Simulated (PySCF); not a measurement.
# UMP2/ccECP-cc-pVDZ (core potential) run of InH2 (SMILES [InH2])

Aim: the vertical ionisation energy of InH2 at UMP2/ccECP-cc-pVDZ (core potential), from 2 runs. Input form: a Python script.

The results are computed with PySCF 2.14.0.

4 further runs of the same task are left out: 4 set aside as unsound or not needed.

### 1 The system as given

InH2 has 3 atoms, charge 0, and is taken as a doublet. As SMILES, `[InH2]`. The coordinates come from a PBE0-D4/def2-TZVP relaxation.

Bond lengths: In1–H2 1.758 Å, In1–H3 1.758 Å. Angles: H2–In1–H3 120.6°.

### 2 A single-point energy at UMP2/ccECP-cc-pVDZ (core potential)

The input, job.py:

```python
# [InH2]
from pyscf import gto, scf, mp

mol = gto.M(
    atom='''
In   0.384600  -0.425400   0.149800
H    0.691300   1.265400   0.521600
H   -1.086900  -0.904800  -0.684700
''',
    max_memory=1860,
    verbose=3,
    ecp='ccecp',
    basis='ccecp-cc-pvdz',
    spin=1,
)

mf = scf.UHF(mol)
mf.conv_tol = 1e-10
mf.kernel()
if not mf.converged:
    mf = mf.newton().run(mf.mo_coeff, mf.mo_occ)

pt = mp.MP2(mf).run()
e_tot = pt.e_tot
print('E = %.10f Eh' % e_tot)
```

On the command line:

```bash
$ OMP_NUM_THREADS=1 python job.py
```

The program printed:

```text
converged SCF energy = -2.95476727751409  <S^2> = 0.75588706  2S+1 = 2.0058784
E(UMP2) = -3.00746917111599  E_corr = -0.0527018936018995
E(SCS-UMP2) = -3.01514604626605  E_corr = -0.0603787687519532
E = -3.0074691711 Eh
```

It took 0.89 s on 1 thread of Arm Neoverse V1, shared host; peak memory 0.12 GiB.

### 3 The singlet cation, same level

The input, input.py:

```python
from pyscf import gto, scf, mp

mol = gto.M(
    atom='''
In     0.384600    -0.425400     0.149800
H      0.691300     1.265400     0.521600
H     -1.086900    -0.904800    -0.684700
''',
    spin=0,
    charge=1,
    ecp={'In': 'ccecp', 'H': 'ccecp'},
    max_memory=1860,
    basis='ccecp-cc-pvdz',
    verbose=3,
)

calc0 = scf.RHF(mol)
calc0.conv_tol = 1e-10
calc0.kernel()
if not calc0.converged:
    calc0 = calc0.newton().run(calc0.mo_coeff, calc0.mo_occ)

pt = mp.MP2(calc0).run()
energy = pt.e_tot
print('E(%s) = %.9f' % ('MP2', energy))
```

On the command line:

```bash
$ OMP_NUM_THREADS=1 python input.py
```

The program printed:

```text
converged SCF energy = -2.68759428578669
E(RMP2) = -2.7382168467264  E_corr = -0.0506225609397042
E(SCS-RMP2) = -2.7471065101121  E_corr = -0.0595122243254072
E(MP2) = -2.738216847
```

Wall time 0.87 s (1 thread of Arm Neoverse V1, shared host); peak memory 0.12 GiB.

### 4 Summary of results

Level: UMP2/ccECP-cc-pVDZ (core potential).

| quantity | value |
| --- | --- |
| doublet InH2: total energy | -3.00747 Eh |
| doublet InH2: dipole moment (Hartree–Fock density) | 0.12 D |
| doublet InH2: HOMO energy (Hartree–Fock orbitals) (highest over α and β) | -7.56 eV |
| doublet InH2: LUMO energy (Hartree–Fock orbitals) (lowest over α and β) | 0.39 eV |
| doublet InH2: correlation energy | -52.7 mEh |
| doublet InH2: ⟨S²⟩ of the reference determinant | 0.756 |
| singlet cation: total energy | -2.73822 Eh |
| singlet cation: HOMO energy (Hartree–Fock orbitals) | -17.30 eV |
| singlet cation: LUMO energy (Hartree–Fock orbitals) | -6.98 eV |
| singlet cation: HOMO–LUMO gap (Hartree–Fock orbitals) | 10.32 eV |
| singlet cation: correlation energy | -50.6 mEh |
| vertical ionisation energy (to the singlet cation) | 7.327 eV |

**Reading.** The vertical ionisation energy comes to 7.33 eV (707 kJ/mol). Mulliken charges (singlet cation) of the mean-field density run from +0.07 on H2 to +0.87 on In1; they depend strongly on the basis.
